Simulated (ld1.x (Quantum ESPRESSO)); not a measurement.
# Pseudopotential generation for europium: TM, PBEsol

Aim: build the potential from the settings below, then test how well it stands in for the atom: other configurations, scattering, ghost states and the plane-wave cutoff that it needs.

Program: ld1.x (Quantum ESPRESSO) 7.5. Reference atom: PBEsol, scalar-relativistic, spherical and spin-unpolarised. All values are calculated.

**1. The design**

The settings as typed:

```json
{"element": "europium (Eu, Z = 63)", "type": "norm-conserving Troullier–Martins (Kleinman–Bylander form)", "frozen core": "[Xe]", "valence charge": "9", "reference configuration": "4f7 5d0 6s2 6p0", "partial waves": "6s (bound): rc 2.55 bohr; 6p (bound, empty): rc 3.15 bohr; 5d (bound, empty): rc 2.45 bohr; 4f (bound): rc 1.45 bohr", "local potential": "the f channel", "core correction": "Bessel-smoothed model core inside 1.45 bohr"}
```

The outer shells as boxes (Hund's rule for the drawing; the calculation is spin-unpolarised):

```
[Xe] core
4f [↑ ][↑ ][↑ ][↑ ][↑ ][↑ ][↑ ]
5d [  ][  ][  ][  ][  ]
6s [↑↓]
6p [  ][  ][  ]
```

An earlier all-electron run gives the scale for the radii.

All-electron outer shells of the reference configuration (PBEsol, scalar-relativistic, ld1.x):

| shell | level (eV) | outermost node (bohr) | outermost maximum (bohr) |
| --- | --- | --- | --- |
| 5s | -44.70 | 0.67 | 1.23 |
| 5p | -23.79 | 0.72 | 1.41 |
| 6s | -3.64 | 1.67 | 3.60 |
| 4f | -2.76 | – | 0.60 |
| 5d | -1.57 | 0.82 | 2.16 |
| 6p | -1.18 | 2.02 | 4.86 |

**2. Generating the potential**

Contents of Eu.in:

```
 &input
   title='Eu', zed=63., rel=1, dft='PBESOL', iswitch=3,
   config='[Xe] 4f7 5d0 6s2 6p0',
   nld=4, rlderiv=3.40, eminld=-2.0, emaxld=5.0, deld=0.02
 /
 &inputp
   pseudotype=2, tm=.true., lloc=3,
   nlcc=.true., new_core_ps=.true., rcore=1.45,
   file_pseudopw='Eu.UPF', file_wfcaegen='ae.wfc', file_wfcncgen='nc.wfc', file_beta='beta', file_chi='chi'
 /
4
6S  1  0   2.00   0.00  2.55  2.55  0.0
6P  2  1   0.00   0.00  3.15  3.15  0.0
5D  3  2   0.00   0.00  2.45  2.45  0.0
4F  4  3   7.00   0.00  1.45  1.45  0.0
 &test
   configts(1)='4f7 5d0 6s2 6p0'
 /
```

Started as:

```sh
$ ld1.x < Eu.in > Eu.out
```

The output, Eu.out (without the banner and most projector matrices):

```text
     Program LD1 v.7.5
     --------------------------- All-electron run ----------------------------

     Eu
     scalar relativistic calculation

     atomic number is 63.00
     dft =PBESOL   lsd =0 sic =0 latt =0  beta=0.20 tr2=1.0E-14
     Exchange-correlation= PBESOL
                           (   1   4  10   8   0   0   0)
     mesh =1261 r(mesh) = 100.16965 a.u. xmin = -7.00 dx = 0.01250
     1 Ry =  13.60569312 eV, c = 137.03599908

     n l     nl                  e(Ry)          e(Ha)          e(eV)
     1 0     1S 1( 2.00)     -3553.7309     -1776.8654    -48350.9715
     2 0     2S 1( 2.00)      -583.5895      -291.7948     -7940.1398
     2 1     2P 1( 6.00)      -520.0039      -260.0019     -7075.0130
     3 0     3S 1( 2.00)      -128.4046       -64.2023     -1747.0340
     3 1     3P 1( 6.00)      -108.6199       -54.3100     -1477.8492
     4 0     4S 1( 2.00)       -25.4729       -12.7365      -346.5767
     4 1     4P 1( 6.00)       -18.9645        -9.4823      -258.0254
     3 2     3D 1(10.00)       -82.1628       -41.0814     -1117.8816
     5 0     5S 1( 2.00)        -3.2852        -1.6426       -44.6975
     5 1     5P 1( 6.00)        -1.7487        -0.8743       -23.7917
     4 2     4D 1(10.00)        -9.9012        -4.9506      -134.7128
     4 3     4F 1( 7.00)        -0.2026        -0.1013        -2.7562
     5 2     5D 1( 0.00)        -0.1157        -0.0579        -1.5748
     6 0     6S 1( 2.00)        -0.2676        -0.1338        -3.6408
     6 1     6P 1( 0.00)        -0.0867        -0.0433        -1.1793

     final scf error:  7.2E-15 reached in  32 iterations

     Etot =  -21680.610364 Ry,  -10840.305182 Ha, -294979.731335 eV

     Ekin =   23227.303023 Ry,   11613.651512 Ha,  316023.557008 eV
     Encl =  -52855.098254 Ry,  -26427.549127 Ha, -719130.246825 eV
     Eh   =    8423.628362 Ry,    4211.814181 Ha,  114609.302478 eV
     Exc  =    -476.443496 Ry,    -238.221748 Ha,   -6482.343996 eV

     normalization and overlap integrals

     s(1S/1S) =  1.000000  <r> =   0.0223  <r2> =    0.0007  r(max) =   0.0142
     s(2S/2S) =  1.000000  <r> =   0.0951  <r2> =    0.0107  r(max) =   0.0806
     s(2P/2P) =  1.000000  <r> =   0.0839  <r2> =    0.0086  r(max) =   0.0652
     s(3S/3S) =  1.000000  <r> =   0.2497  <r2> =    0.0712  r(max) =   0.2304
     s(3P/3P) =  1.000000  <r> =   0.2481  <r2> =    0.0713  r(max) =   0.2247
     s(4S/4S) =  1.000000  <r> =   0.5662  <r2> =    0.3618  r(max) =   0.5256
     s(4P/4P) =  1.000000  <r> =   0.5996  <r2> =    0.4089  r(max) =   0.5526
     s(3D/3D) =  1.000000  <r> =   0.2260  <r2> =    0.0600  r(max) =   0.1839
     s(5S/5S) =  1.000000  <r> =   1.3804  <r2> =    2.1459  r(max) =   1.2298
     s(5P/5P) =  1.000000  <r> =   1.6302  <r2> =    3.0283  r(max) =   1.4111
     s(4D/4D) =  1.000000  <r> =   0.6543  <r2> =    0.4971  r(max) =   0.5737
     s(4F/4F) =  1.000001  <r> =   0.9775  <r2> =    1.3478  r(max) =   0.5956
     s(5D/5D) =  1.000000  <r> =   3.3501  <r2> =   14.2201  r(max) =   2.1584
     s(6S/6S) =  1.000000  <r> =   4.2464  <r2> =   20.4952  r(max) =   3.6034
     s(6P/6P) =  1.000000  <r> =   5.9634  <r2> =   41.0214  r(max) =   4.8640

     ------------------------ End of All-electron run ------------------------

     --------------------- Generating NC pseudopotential ---------------------

      Generating local pot.: lloc=3, matching radius rcloc =   1.4500

      Computing core charge for nlcc:

       r > 1.47 : true rho core
      Core charge pseudized with two Bessel functions
      Integrated core pseudo-charge :  12.53

      Wfc   6S  rcut= 2.539  Using Troullier-Martins method

      Wfc   6P  rcut= 3.180  Using Troullier-Martins method

      Wfc   5D  rcut= 2.477  Using Troullier-Martins method

     ------------------- End of pseudopotential generation -------------------

     [... the all-electron block is printed once more ...]


     Computing logarithmic derivative in   3.40633
     Computing logarithmic derivative in   3.40633
     Computing the partial wave expansion
     R is outside the sphere for l=    0 j= 0.00
     R is outside the sphere for l=    1 j= 0.00
     R is outside the sphere for l=    2 j= 0.00
       no projector for channel:   3

     ---------------------- Testing the pseudopotential ----------------------

     Eu
     scalar relativistic calculation

     atomic number is 63.00   valence charge is  9.00
     dft =PBESOL   lsd =0 sic =0 latt =0  beta=0.20 tr2=1.0E-14
     mesh =1261 r(mesh) = 100.16965 xmin = -7.00 dx = 0.01250

     n l     nl             e AE (Ry)        e PS (Ry)    De AE-PS (Ry)
     4 3     4F   1( 7.00)       -0.20258       -0.20258       -0.00000
     3 2     5D   1( 0.00)       -0.11575       -0.11575       -0.00000
     1 0     6S   1( 2.00)       -0.26760       -0.26760       -0.00000
     2 1     6P   1( 0.00)       -0.08668       -0.08667       -0.00000

     eps = 3.2E-15  iter = 33

     Etot =  -21680.610364 Ry,  -10840.305182 Ha, -294979.731335 eV
     Etotps =   -69.304307 Ry,     -34.652153 Ha,    -942.933132 eV

     Ekin =     168.162409 Ry,      84.081204 Ha,    2287.966128 eV
     Encl =    -261.315838 Ry,    -130.657919 Ha,   -3555.383098 eV
     Ehrt =      53.422522 Ry,      26.711261 Ha,     726.850440 eV
     Ecxc =     -31.005282 Ry,     -15.502641 Ha,    -421.848354 eV
     (Ecc =     -15.451679 Ry,      -7.725839 Ha,    -210.230801 eV)
     Epseu=       1.431882 Ry,       0.715941 Ha,      19.481753 eV

     ---------------------- End of pseudopotential test ----------------------
```

It took 3.9 s on 1 thread of Neoverse-N1, shared host. This counts the later configuration tests of the new file too.

Partial waves on a coarse radial grid (AE all-electron, PS pseudo):

| r (bohr) | 4f AE | 4f PS | 5d AE | 5d PS |
| --- | --- | --- | --- | --- |
| 0.158 | 0.2109 | 0.0222 | 0.1407 | 0.0016 |
| 0.315 | 0.7013 | 0.2562 | -0.0843 | 0.0120 |
| 0.473 | 0.9773 | 0.7568 | -0.2221 | 0.0384 |
| 0.630 | 1.0219 | 1.1299 | -0.1683 | 0.0834 |
| 0.788 | 0.9530 | 1.1389 | -0.0281 | 0.1464 |
| 0.945 | 0.8472 | 0.9510 | 0.1228 | 0.2210 |
| 1.102 | 0.7380 | 0.7667 | 0.2545 | 0.3000 |
| 1.260 | 0.6370 | 0.6395 | 0.3592 | 0.3754 |
| 1.418 | 0.5483 | 0.5483 | 0.4365 | 0.4399 |
| 1.575 | 0.4724 | 0.4724 | 0.4901 | 0.4897 |
| 1.732 | 0.4078 | 0.4078 | 0.5250 | 0.5242 |
| 1.890 | 0.3525 | 0.3525 | 0.5455 | 0.5452 |
| 2.047 | 0.3060 | 0.3060 | 0.5549 | 0.5548 |
| 2.205 | 0.2662 | 0.2662 | 0.5562 | 0.5562 |
| 2.362 | 0.2327 | 0.2327 | 0.5517 | 0.5517 |
| 2.520 | 0.2040 | 0.2040 | 0.5431 | 0.5431 |
| 2.678 | 0.1796 | 0.1796 | 0.5318 | 0.5318 |
| 2.835 | 0.1588 | 0.1588 | 0.5188 | 0.5188 |
| 2.992 | 0.1410 | 0.1410 | 0.5048 | 0.5048 |
| 3.150 | 0.1256 | 0.1256 | 0.4900 | 0.4900 |
| 3.308 | 0.1123 | 0.1123 | 0.4750 | 0.4750 |
| 3.465 | 0.1008 | 0.1008 | 0.4598 | 0.4598 |
| 3.622 | 0.0908 | 0.0908 | 0.4445 | 0.4445 |
| 3.780 | 0.0818 | 0.0818 | 0.4291 | 0.4291 |
| 3.938 | 0.0740 | 0.0740 | 0.4137 | 0.4137 |
| 4.095 | 0.0670 | 0.0670 | 0.3984 | 0.3984 |

(Continued in part 2 of 2.)
